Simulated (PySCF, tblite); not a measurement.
# C4H6BNO3: geometry, infrared bands and NMR shifts

What infrared bands and NMR shifts should C4H6BNO3 (`N#CC1COB(O)OC1`) show?

The runs use tblite 0.8.0 and PySCF 2.14.0, with density-fitted response routines of our own; the level of theory stands in each step. All values are computed, except where a source is named. Atoms are numbered from 0 throughout.

## Step 1: The molecule as given

15 atoms, charge 0, multiplicity 1; geometry from: force field or distance geometry start.

Bonds of the start (Å): N0–C1 1.15, C1–C2 1.48, C2–C3 1.53, C3–O4 1.39, O4–B5 1.47, B5–O6 1.47, B5–O7 1.47, O7–C8 1.40, C8–C2 1.50, C2–H9 1.11, C3–H10 1.10, C3–H11 1.14, O6–H12 1.01, C8–H13 1.11, C8–H14 1.13.

## Step 2: Optimising the geometry with GFN2-xTB

Job settings and geometry (Å):

```
{"job": {"kind": "relax", "xc": "GFN2-xTB", "basis": "xTB"}, "charge": 0, "multiplicity": 1}
N     -3.225000    -0.107600     0.327600
C     -2.076000    -0.064000     0.309400
C     -0.599700    -0.015000     0.300600
C     -0.173800    -1.174600    -0.596300
O      1.207700    -1.315400    -0.616000
B      1.732200     0.019200    -0.297400
O      2.410100     0.199700     0.989100
O      1.003200     1.120900    -0.948200
C     -0.204700     1.317200    -0.276600
H     -0.169700    -0.082000     1.318100
H     -0.628100    -0.990500    -1.579700
H     -0.641900    -2.082500    -0.097500
H      2.305000    -0.616700     1.576500
H     -0.972100     1.730800    -0.965000
H      0.028500     2.068600     0.533300
```

Started as:

```sh
> OMP_NUM_THREADS=1 python probes_run.py task.json out
```

One launch serves the whole session: the jobs run in the order shown.

Standard output:

```text
step      E/eV     max force
  0    -761.70936    2.967
  1    -762.15417    1.854
  2    -762.13881    7.880
  3    -762.40419    2.008
  4    -762.46046    0.590
  5    -762.51787    0.594
  6    -762.60506    0.708
  7    -762.63947    0.559
  8    -762.70161    0.565
  9    -762.74458    0.583
 10    -762.79887    0.578
 11    -762.85812    0.613
 12    -762.94029    0.828
 13    -763.03856    0.998
 14    -763.15459    0.830
 15    -763.24011    0.581
 16    -763.28682    0.604
 17    -763.33091    0.700
 18    -763.37188    0.812
 19    -763.41414    0.707
 20    -763.44228    0.415
 21    -763.46684    0.351
 22    -763.48753    0.539
 23    -763.51998    0.625
 24    -763.54608    0.470
 25    -763.57344    0.475
 26    -763.59795    0.463
 27    -763.62497    0.406
 28    -763.65007    0.367
 29    -763.66573    0.325
 30    -763.67165    0.380
 31    -763.68397    0.291
 32    -763.69371    0.236
 33    -763.70483    0.310
 34    -763.71386    0.486
 35    -763.72139    0.214
 36    -763.72683    0.204
 37    -763.73167    0.199
 38    -763.73987    0.309
 39    -763.74690    0.361
 40    -763.75176    0.182
 41    -763.75482    0.129
 42    -763.75775    0.193
 43    -763.76176    0.309
 44    -763.76593    0.352
 45    -763.76890    0.190
 46    -763.77067    0.105
 47    -763.77202    0.165
 48    -763.77318    0.105
 49    -763.77409    0.093
 50    -763.77457    0.046
 51    -763.77482    0.044
 52    -763.77516    0.067
 53    -763.77563    0.088
 54    -763.77630    0.086
 55    -763.77704    0.069
 56    -763.77770    0.077
 57    -763.77820    0.083
 58    -763.77870    0.074
 59    -763.77928    0.064
 60    -763.77982    0.053
 61    -763.78021    0.057
 62    -763.78049    0.042
 63    -763.78076    0.038
 64    -763.78102    0.040
 65    -763.78125    0.037
 66    -763.78144    0.041
 67    -763.78160    0.031
 68    -763.78173    0.028
 69    -763.78182    0.027
 70    -763.78187    0.019
 71    -763.78192    0.016
 72    -763.78197    0.020
 73    -763.78201    0.014
 74    -763.78203    0.014
 75    -763.78205    0.009
 76    -763.78206    0.007
```

Relaxation path: (not every step is listed) (the energy doesn't fall at every step)

| step | energy from step 0 (eV) | largest force (eV/Å) |
| --- | --- | --- |
| 0 | 0.0000 | 2.9670 |
| 1 | -0.4448 | 1.8536 |
| 2 | -0.4295 | 7.8802 |
| 3 | -0.6948 | 2.0078 |
| 4 | -0.7511 | 0.5903 |
| 5 | -0.8085 | 0.5937 |
| 6 | -0.8957 | 0.7077 |
| 7 | -0.9301 | 0.5589 |
| 8 | -0.9923 | 0.5652 |
| 14 | -1.4452 | 0.8302 |
| 20 | -1.7329 | 0.4151 |
| 26 | -1.8886 | 0.4627 |
| 32 | -1.9844 | 0.2360 |
| 38 | -2.0305 | 0.3095 |
| 44 | -2.0566 | 0.3517 |
| 50 | -2.0652 | 0.0456 |
| 56 | -2.0683 | 0.0766 |
| 62 | -2.0711 | 0.0418 |
| 68 | -2.0724 | 0.0284 |
| 71 | -2.0726 | 0.0161 |
| 72 | -2.0726 | 0.0197 |
| 73 | -2.0727 | 0.0139 |
| 74 | -2.0727 | 0.0136 |
| 75 | -2.0727 | 0.0094 |
| 76 | -2.0727 | 0.0066 |

Distances of close pairs at the start and the end, largest changes first:

| bond | before (Å) | after (Å) | change (Å) |
| --- | --- | --- | --- |
| B5–O6 | 1.465 | 1.348 | -0.117 |
| B5–O7 | 1.473 | 1.362 | -0.111 |
| O4–B5 | 1.469 | 1.378 | -0.091 |
| O6–H12 | 1.011 | 0.957 | -0.054 |
| C3–H11 | 1.137 | 1.095 | -0.041 |
| C1–C2 | 1.477 | 1.440 | -0.037 |
| C2–C8 | 1.505 | 1.541 | +0.036 |
| C8–H14 | 1.129 | 1.095 | -0.034 |

The final coordinates are the input of the step that follows.

## Step 3: Harmonic vibrations with GFN2-xTB

Job settings and geometry (Å):

```
{"job": {"kind": "ir", "xc": "GFN2-xTB", "basis": "xTB"}, "charge": 0, "multiplicity": 1}
N     -3.492706     0.045923    -0.238942
C     -2.382221     0.027427     0.029729
C     -0.980073     0.007388     0.355544
C     -0.266808    -1.168716    -0.336455
O      1.118910    -1.130971    -0.096706
B      1.749596     0.073215     0.128226
O      3.077767     0.077104     0.360766
O      1.093280     1.266546     0.151488
C     -0.291639     1.312156    -0.088778
H     -0.863828    -0.099500     1.441242
H     -0.447942    -1.127152    -1.418918
H     -0.636857    -2.126253     0.045695
H      3.474978    -0.793231     0.336583
H     -0.468698     1.476996    -1.160335
H     -0.688174     2.167059     0.468948
```

Standard output:

```text
mode    cm-1     km/mol
  1      80.9      4.30
  2     134.0     11.17
  3     144.3      1.23
  4     189.1     10.45
  5     304.8      0.78
  6     321.4     12.71
  7     381.4      0.88
  8     466.1      8.51
  9     496.0     57.65
 10     523.1      5.79
 11     531.1     10.41
 12     572.7    204.70
 13     625.7     18.14
 14     758.7      5.66
 15     907.9     45.46
 16     912.0     69.56
 17     916.2     51.90
 18    1026.8      8.16
 19    1064.7     65.82
 20    1088.0     13.44
 21    1096.9      7.51
 22    1130.1    119.03
 23    1179.8     74.48
 24    1193.4    390.52
 25    1228.7      6.72
 26    1247.0      8.15
 27    1262.3     14.98
 28    1305.2    512.25
 29    1332.5    138.77
 30    1343.7    124.76
 31    1469.5      3.43
 32    1478.2      2.71
 33    2411.3    211.32
 34    2890.5     12.07
 35    2894.6     42.93
 36    2925.7     32.07
 37    2937.0     29.71
 38    2939.9     23.51
 39    3638.4     37.41
```

The strongest bands and the atoms that carry them (share of the mass-weighted mode):

| cm⁻¹ | km/mol | atoms |
| --- | --- | --- |
| 573 | 204.7 | B5 64 %, H12 12 %, O6 10 % |
| 1130 | 119.0 | O4 24 %, C3 23 %, C8 17 %, O7 15 % |
| 1180 | 74.5 | H14 17 %, H11 17 %, B5 12 %, H9 12 % |
| 1193 | 390.5 | B5 37 %, H10 13 %, H13 11 % |
| 1305 | 512.2 | B5 46 %, H13 13 %, H14 12 %, O6 11 % |
| 1332 | 138.8 | H10 33 %, H11 26 %, C3 13 %, B5 11 % |
| 1344 | 124.8 | H13 24 %, B5 23 %, H14 18 % |
| 2411 | 211.3 | C1 60 %, N0 39 % |

## Step 4: NMR shieldings: PBE0/pcSseg-1

Settings changed since step 3:

```diff
@@ -1,2 +1,2 @@
-{"job": {"kind": "ir", "xc": "GFN2-xTB", "basis": "xTB"}, "charge": 0, "multiplicity": 1}
+{"job": {"kind": "nmr", "xc": "PBE0", "basis": "pcSseg-1"}, "charge": 0, "multiplicity": 1}
 N     -3.492706     0.045923    -0.238942
```

With the program's defaults for keys left out, this is: GIAO PBE0/pcSseg-1 NMR shielding, non-relativistic, gas phase.

Standard output:

```text
coarse grid: 13472 points
cycle   1  E = -460.6033597355  dE =  1.620e+00  |g| = 1.015e+00  |ddm| = 3.569e+00
cycle   2  E = -460.2937484399  dE =  3.096e-01  |g| = 1.625e+00  |ddm| = 2.015e+00
cycle   3  E = -460.7714514186  dE = -4.777e-01  |g| = 3.123e-01  |ddm| = 1.432e+00
cycle   4  E = -460.7906037431  dE = -1.915e-02  |g| = 8.806e-02  |ddm| = 2.435e-01
cycle   5  E = -460.7921223392  dE = -1.519e-03  |g| = 1.597e-02  |ddm| = 7.371e-02
cycle   6  E = -460.7921777803  dE = -5.544e-05  |g| = 4.629e-03  |ddm| = 1.637e-02
cycle   7  E = -460.7921815083  dE = -3.728e-06  |g| = 1.520e-03  |ddm| = 3.965e-03
final grid: 132888 points
cycle   8  E = -460.8738266004  dE = -4.368e-05  |g| = 1.170e-02  |ddm| = 3.036e-02
cycle   9  E = -460.8738038438  dE =  2.276e-05  |g| = 1.640e-02  |ddm| = 1.798e-02
cycle  10  E = -460.8738511077  dE = -4.726e-05  |g| = 1.012e-03  |ddm| = 1.084e-02
cycle  11  E = -460.8738512713  dE = -1.636e-07  |g| = 4.774e-04  |ddm| = 1.042e-03
cycle  12  E = -460.8738513082  dE = -3.688e-08  |g| = 1.976e-04  |ddm| = 3.911e-04
cycle  13  E = -460.8738513160  dE = -7.856e-09  |g| = 6.667e-05  |ddm| = 1.703e-04
cycle  14  E = -460.8738513169  dE = -8.403e-10  |g| = 1.369e-05  |ddm| = 5.346e-05
converged SCF energy = -460.8738513169

GIAO shielding tensors (ppm)
atom      isotropic    diamagn.    paramagn.     s11        s22        s33       span
  0 N      -40.798     339.782    -380.579   -213.213   -205.013    295.833    509.046
  1 C       66.374     258.859    -192.485    -49.054    -46.672    294.847    343.901
  2 C      158.104     253.079     -94.975    147.971    153.990    172.350     24.379
  3 C      118.047     242.780    -124.734     96.783    105.599    151.758     54.974
  4 O      252.655     394.875    -142.220    155.398    282.439    320.126    164.728
  5 B       84.652     197.183    -112.531     74.795     87.503     91.659     16.865
  6 O      248.986     384.112    -135.126    174.324    277.893    294.740    120.416
  7 O      252.291     391.775    -139.484    148.350    278.948    329.575    181.226
  8 C      118.207     243.036    -124.830     97.198    105.956    151.467     54.269
  9 H       29.034      30.579      -1.545     25.373     27.884     33.845      8.472
 10 H       27.472      29.864      -2.392     23.059     27.145     32.212      9.153
 11 H       27.235      28.791      -1.555     22.364     27.464     31.878      9.514
 12 H       28.429      30.791      -2.363     21.588     24.943     38.755     17.167
 13 H       27.439      29.571      -2.132     23.074     27.080     32.163      9.089
 14 H       27.148      28.289      -1.141     22.287     27.333     31.824      9.537
```

Run time: 29 s. Hardware: 1 thread of Arm Neoverse V1, shared host; peak memory 0.76 GiB.

The references, computed at this level on geometries of the same kind, shield at (ppm): 1H TMS 31.72, 13C TMS 186.9, 15N NH3 267.7, 17O H2O 336.1, 11B BF3·OEt2 100.1. Their shielding less the atom's gives the shift. The references are single molecules in the gas phase, so shifts against H2O, NH3, PH3, H3PO4 or CFCl3 are not on the usual liquid scales and can be off by tens of ppm. Atoms listed in one row are averaged.

| atoms | environment | σ (ppm) | δ (ppm) | δ scaled to CDCl3 |
| --- | --- | --- | --- | --- |
| C1 | nitrile carbon | 66.4 | 120.6 | 115.7 |
| C3, C8 | sp3 CH2 bonded to O | 118.1 | 68.8 | 65.2 |
| C2 | sp3 CH α to a nitrile | 158.1 | 28.8 | 26.2 |
| H11, H14 | hydrogen on an sp3 CH2 bonded to O | 27.19 | 4.53 | 4.37 |
| H10, H13 | hydrogen on an sp3 CH2 bonded to O | 27.46 | 4.26 | 4.12 |
| H12 | hydrogen on an oxygen bonded to B | 28.43 | 3.29 | – |
| H9 | hydrogen on an sp3 CH α to a nitrile | 29.03 | 2.68 | 2.63 |
| N0 | nitrile nitrogen | -40.8 | 308.5 | – |
| O6 | oxygen bonded to B, H | 249.0 | 87.1 | – |
| O4, O7 | oxygen bonded to C, B, in a 6-membered ring | 252.5 | 83.6 | – |
| B5 | boron bonded to 3 O, in a 6-membered ring | 84.7 | 15.4 | – |

The scaled column applies a straight-line fit of computed shieldings to shifts measured in CDCl3 (root-mean-square error 0.16 ppm for H, 1.9 ppm for C).

The run also stored atomic charges by several schemes (e):

| atoms | Mulliken | IAO | Hirshfeld | ESP fit |
| --- | --- | --- | --- | --- |
| N0 | -0.23 | -0.23 | -0.22 | -0.41 |
| C1 | 0.14 | 0.14 | 0.09 | 0.22 |
| C2 | -0.46 | -0.19 | -0.01 | -0.06 |
| C3, C8 | 0.18 | -0.04 | 0.02 | 0.12 |
| O4, O7 | -0.51 | -0.43 | -0.19 | -0.53 |
| B5 | 0.62 | 0.60 | 0.28 | 0.88 |
| O6 | -0.39 | -0.55 | -0.26 | -0.72 |

Mayer bond orders: N0–C1 3.07, C1–C2 0.98, C2–C3 0.99, C3–O4 0.89, O4–B5 1.07, B5–O6 1.25, B5–O7 1.11, O7–C8 0.90, C8–C2 0.99.

Ring of atoms C2, C3, O4, B5, O7, C8: NICS(0) -3.1, NICS(1) -2.1, NICS(1)zz 0.4 ppm (means of both faces; NICS(1) differs between them: -3.2 and -0.9).

## Step 5: Outcome

| quantity | value |
| --- | --- |
| strongest single infrared mode (GFN2-xTB) | 1305 cm⁻¹, 512 km/mol |
| zero-point energy (GFN2-xTB) | 67.7 kcal/mol |
| 13C shifts against TMS (PBE0/pcSseg-1, means over atoms taken as alike) | 120.6, 68.8, 28.8 ppm |
| 1H shifts against TMS (PBE0/pcSseg-1, means over atoms taken as alike) | 4.53, 4.26, 3.29, 2.68 ppm |
| 15N shifts against NH3 (PBE0/pcSseg-1) | 308.5 ppm |
| 17O shifts against H2O (PBE0/pcSseg-1, means over atoms taken as alike) | 87.1, 83.6 ppm |
| 11B shifts against BF3·OEt2 (PBE0/pcSseg-1) | 15.4 ppm |

**Reading.** Relaxing lowered the energy by 2.073 eV in 76 steps; the close pair that moved most is B5–O6, from 1.465 to 1.348 Å. No mode is imaginary among the 39: a minimum at this level. The strongest single mode, at 1305 cm⁻¹, has its largest shares on B5, H13, H14 and O6 (the list is cut at 4 atoms). Unscaled tight-binding wavenumbers are off by several per cent, some by more. Its intensities can rank the bands wrongly. C1 (nitrile carbon) lies farthest downfield among carbon, at 120.6 ppm; C≡N carbons fall here, among the sp2 signals but without a proton. At PBE0/pcSseg-1: Shielding is most anisotropic at N0 (span 509 ppm, paramagnetic term -381 ppm).
